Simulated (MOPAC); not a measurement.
# PM6-D3 run of C2H3ClFI (SMILES CC(F)(Cl)I)

Aim: the vertical ionisation energy of C2H3ClFI at PM6-D3, from 2 runs. 

The calculation is run with MOPAC 23.2.5.

1 further run of the same task is left out (set aside as unsound or not needed).

## 1. The system as given

The species is C2H3ClFI (8 atoms), meant as a singlet with charge 0. As SMILES, `CC(F)(Cl)I`. The shape was relaxed beforehand at PM6-D3.

Bond lengths: C1–C2 1.499 Å, C2–F3 1.352 Å, C2–Cl4 1.788 Å, C2–I5 2.204 Å, C1–H6 1.104 Å, C1–H7 1.103 Å, C1–H8 1.105 Å. Some angles: C1–C2–F3 111.4°, C1–C2–Cl4 109.7°, C1–C2–I5 110.9°, F3–C2–Cl4 108.1°, F3–C2–I5 103.6°, Cl4–C2–I5 113.0°, C2–C1–H6 112.6°, C2–C1–H7 111.8°, C2–C1–H8 111.7°, H6–C1–H7 106.9°.

## 2. The harmonic vibrations at PM6-D3

calc.mop reads:

```
singlet thermo(200,600,200) force pm6-d3 threads=1 aux(precision=6)
C2H3ClFI frequencies

C -0.277939 1 -0.416967 1 0.674517 1
C 0.338206 1 0.208148 1 -0.541242 1
F 1.661099 1 0.426179 1 -0.366960 1
Cl 0.134422 1 -0.877567 1 -1.946747 1
I -0.478267 1 2.226133 1 -0.885828 1
H -0.150145 1 0.200595 1 1.580498 1
H -1.361276 1 -0.580460 1 0.547165 1
H 0.166483 1 -1.404389 1 0.895542 1
```

Command:

```
$ mopac calc.mop
```

calc.out (excerpt; [...] marks lines left out):

```text
MOPAC v23.2.5
PM6-D3 CALCULATION RESULTS
[...]
           Empirical Formula: C2 H3 F Cl I  =     8 atoms
      MOLECULAR POINT GROUP   :   C1
[...]
 DIPOLE           X         Y         Z       TOTAL
 POINT-CHG.    -2.569    -0.042    -0.130     2.573
 HYBRID         0.321    -0.042    -0.161     0.362
 SUM           -2.248    -0.084    -0.291     2.269
          GRADIENT NORM =   0.05374
[...]
          ZERO POINT ENERGY      27.384 KCAL/MOL
[...]
 FREQUENCY           145.05         C 1 -- C 2         +14.9% (185.0%)      0.0%
[...]
 FREQUENCY           192.12         C 1 -- H 7         +22.6% (259.2%)      3.5%
[...]
 FREQUENCY          1327.39         C 1 -- H 7         +29.5% ( 54.9%)      0.6%
[...]
 FREQUENCY          2668.36         C 1 -- H 8         +59.7% ( 80.1%)     99.0%
[...]
 FREQUENCY          2673.95         C 1 -- H 7         +58.2% ( 79.1%)     99.2%
[...]
 FREQUENCY          2773.30         C 1 -- H 7         +38.0% ( 59.4%)     96.0%
[...]
   TEMP. (K)   PARTITION FUNCTION   H.O.F.    ENTHALPY  HEAT CAPACITY ENTROPY
                                   KCAL/MOL   CAL/MOLE    CAL/K/MOL  CAL/K/MOL
 298.00  VIB.     0.1203D+02                  2111.7526    13.9783    12.0289
         ROT.     0.4081D+06                   888.2803     2.9808    28.6541
         INT.     0.4908D+07                  3000.0329    16.9591    40.6830
         TRA.     0.2909D+28                  1480.4672     4.9680    41.9046
         TOT.                      -51.934    4480.5001    21.9271    82.5876
 200.00  VIB.     0.3746D+01                   926.4706    10.1296     7.2566
         ROT.     0.2244D+06                   596.1613     2.9808    27.4655
[...]
           FORCE CONSTANT IN CARTESIAN COORDINATES (Millidynes/A)
    ATOM   CHEMICAL       X               Y               Z
   NUMBER   SYMBOL  FORCE CONSTANT  FORCE CONSTANT  FORCE CONSTANT
      1       C        7.111140        6.401727        6.345171
      2       C        6.861591        6.500429        3.821555
      3       F        1.575111        5.983469        0.706154
      4      Cl        0.936204        1.323066        2.405820
      5       I        0.467060        0.457218        1.573796
      6       H        1.282839        1.323150        2.676918
      7       H        1.264745        3.548380        0.511753
      8       H        1.251460        1.184350        2.846663
[...]
 * JOB ENDED NORMALLY *
[...]
```

Run time: 0.24 s. Hardware: 1 thread of Arm Neoverse V1, shared host.

## 3. The doublet cation: the energy at PM6-D3

c2h3clfi.mop reads:

```
PM6-D3 CHARGE=1 1SCF UHF DISP THREADS=1 AUX(PRECISION=6)
job C2H3ClFI

C -0.277939 1 -0.416967 1 0.674517 1
C 0.338206 1 0.208148 1 -0.541242 1
F 1.661099 1 0.426179 1 -0.366960 1
Cl 0.134422 1 -0.877567 1 -1.946747 1
I -0.478267 1 2.226133 1 -0.885828 1
H -0.150145 1 0.200595 1 1.580498 1
H -1.361276 1 -0.580460 1 0.547165 1
H 0.166483 1 -1.404389 1 0.895542 1
```

Command:

```
$ mopac c2h3clfi.mop
```

c2h3clfi.out (excerpt; [...] marks lines left out):

```text
MOPAC v23.2.5
PM6-D3 CALCULATION RESULTS
[...]
           Empirical Formula: C2 H3 F Cl I  =     8 atoms
      MOLECULAR POINT GROUP   :   C1
[...]
     SCF FIELD WAS ACHIEVED
[...]
                              SUM =        171.27993 KCAL/MOL = FINAL HEAT OF FORMATION
          TOTAL ENERGY            =      -1250.60123 EV
          ELECTRONIC ENERGY       =      -3519.09902 EV
          CORE-CORE REPULSION     =       2268.49779 EV
          COSMO AREA              =        133.52 SQUARE ANGSTROMS
          COSMO VOLUME            =        128.96 CUBIC ANGSTROMS
          IONIZATION POTENTIAL    =         15.713628 EV
          ALPHA SOMO LUMO (EV)    =        -15.919 -7.559
          BETA  SOMO LUMO (EV)    =        -15.714 -9.068
          NO. OF ALPHA ELECTRONS  =         16
          NO. OF BETA  ELECTRONS  =         15
          MOLECULAR WEIGHT        =        208.4016         POINT GROUP:  C1
[...]
              NET ATOMIC CHARGES AND DIPOLE CONTRIBUTIONS
  ATOM NO.   TYPE          CHARGE      No. of ELECS.   s-Pop       p-Pop       d-Pop
    1          C          -0.564385        4.5644     1.10074     3.46365
    2          C           0.324050        3.6759     1.17784     2.49811
    3          F          -0.075056        7.0751     1.97360     5.10145
    4         Cl           0.043955        6.9560     1.99409     4.95416     0.00780
    5          I           0.578893        6.4211     1.97949     4.43584     0.00578
    6          H           0.216823        0.7832     0.78318
    7          H           0.224270        0.7757     0.77573
    8          H           0.251448        0.7486     0.74855
 DIPOLE           X         Y         Z       TOTAL
 POINT-CHG.    -1.466    -0.689     2.139     2.683
 HYBRID        -0.022     0.587    -0.343     0.680
 SUM           -1.487    -0.102     1.796     2.335
[...]
                    (S**2)  =    0.825682
[...]
 * JOB ENDED NORMALLY *
[...]
```

It took 0.38 s on 1 thread of Arm Neoverse V1, shared host.

## 4. Summary of results

Level: PM6-D3.

| quantity | value |
| --- | --- |
| run 2, PM6-D3: heat of formation | -51.9 kcal/mol |
| run 2, PM6-D3: lowest harmonic wavenumber | 145 cm⁻¹ |
| run 2, PM6-D3: highest harmonic wavenumber | 2773 cm⁻¹ |
| run 2, PM6-D3: zero-point energy | 114.6 kJ/mol |
| doublet cation: total energy | -45.95875 Eh |
| doublet cation: HOMO energy (over α and β) | -15.71 eV |
| doublet cation: LUMO energy (over α and β) | -9.07 eV |
| doublet cation: dispersion energy | -8.96 kJ/mol |
| doublet cation: heat of formation | 171.3 kcal/mol |
| doublet cation: ⟨S²⟩ | 0.826 |
| vertical ionisation energy (to the doublet cation) | 9.679 eV |

Removing an electron at fixed nuclei costs 9.68 eV (934 kJ/mol). All 18 modes (run 2, PM6-D3) are real, so the shape is a minimum at this level.
